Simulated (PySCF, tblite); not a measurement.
**C₄H₉F₃GeO: geometry, infrared bands and NMR shifts**

Wanted: the infrared bands and NMR shifts of C₄H₉F₃GeO (`[CH3][GeH2][CH2]OC(F)(F)CF`), by calculation.

Computed with tblite 0.8.0 and PySCF 2.14.0, with density-fitted response routines of our own, on a single molecule in the gas phase. Atoms are numbered from 0 throughout.

## Step 1: The starting structure

18 atoms, charge 0, multiplicity 1; geometry from: force field or distance geometry start.

Bonds of the start (Å): C0–Ge1 1.93, Ge1–C2 1.95, C2–O3 1.41, O3–C4 1.41, C4–F5 1.40, C4–F6 1.38, C4–C7 1.53, C7–F8 1.38, C0–H9 1.10, C0–H10 1.10, C0–H11 1.12, Ge1–H12 1.57, Ge1–H13 1.55, C2–H14 1.11, C2–H15 1.11, C7–H16 1.11, C7–H17 1.11.

## Step 2: Relaxing the molecule with GFN2-xTB

The job: settings as JSON, then the geometry in Å.

```
{"job": {"kind": "relax", "xc": "GFN2-xTB", "basis": "xTB"}, "charge": 0, "multiplicity": 1}
C     -2.513800     1.278900    -0.385000
Ge    -2.126400    -0.395400     0.495400
C     -0.389000    -1.058300    -0.106500
O      0.585600    -0.085100     0.193300
C      1.856700    -0.517200    -0.246500
F      1.856900    -0.673500    -1.635300
F      2.227200    -1.706200     0.345900
C      2.894200     0.549700     0.118300
F      2.571800     1.746000    -0.485700
H     -2.556900     1.119500    -1.476800
H     -1.737900     2.022600    -0.142600
H     -3.510300     1.654700    -0.035300
H     -2.075900    -0.173200     2.047600
H     -3.215700    -1.439900     0.162900
H     -0.479700    -1.208500    -1.205000
H     -0.203900    -2.016600     0.421800
H      2.913800     0.687100     1.219100
H      3.894500     0.221800    -0.228400
```

Run with:

```
> OMP_NUM_THREADS=1 python probes_run.py task.json out
```

One launch serves the whole session: the jobs run in the order shown.

**Question.** This job is followed by: GFN2-xTB harmonic vibrations, gas phase; GIAO PBE0/pcSseg-1 NMR shielding, non-relativistic, gas phase. What will the session give for the following? strongest single infrared mode (GFN2-xTB); zero-point energy (GFN2-xTB); 13C shifts against TMS (PBE0/pcSseg-1); 1H shifts against TMS (PBE0/pcSseg-1, means over atoms taken as alike); 73Ge shifts against GeMe4 (PBE0/pcSseg-1); 17O shifts against H2O (PBE0/pcSseg-1); 19F shifts against CFCl3 (PBE0/pcSseg-1, means over atoms taken as alike).

As calculated:

| quantity | value |
| --- | --- |
| strongest single infrared mode (GFN2-xTB) | 2031 cm⁻¹, 473 km/mol |
| zero-point energy (GFN2-xTB) | 76.4 kcal/mol |
| 13C shifts against TMS (PBE0/pcSseg-1) | 129.4, 86.0, 55.1, -8.5 ppm |
| 1H shifts against TMS (PBE0/pcSseg-1, means over atoms taken as alike) | 4.75, 4.16, 4.06, 0.51 ppm |
| 73Ge shifts against GeMe4 (PBE0/pcSseg-1) | -144 ppm |
| 17O shifts against H2O (PBE0/pcSseg-1) | 91.0 ppm |
| 19F shifts against CFCl3 (PBE0/pcSseg-1, means over atoms taken as alike) | -106.1, -266.5 ppm |

What this shows: Relaxing lowered the energy by 0.402 eV in 88 steps; the close pair that moved most is O3–C4, from 1.413 to 1.327 Å. No mode is imaginary among the 48: a minimum at this level. The strongest single mode, at 2031 cm⁻¹, moves mainly H12. Unscaled tight-binding wavenumbers are off by several per cent, some by more. Its intensities can rank the bands wrongly. The most deshielded hydrogen is H16, H17 (mean) (hydrogen on an sp3 CH2 bonded to F), at 4.75 ppm: its carbon carries F, which withdraws density. At PBE0/pcSseg-1: The largest span, 200 ppm, is at F5, F6, where the paramagnetic term is -198 ppm. Spin-orbit coupling is left out, which matters for shieldings and couplings at and beside the heavy atoms.

Wall time with 18 atoms in the input: PBE0/pcSseg-1 NMR shielding in PySCF, 81 s, on one thread of Arm Neoverse N1. The hosts were shared, so the times are rough.
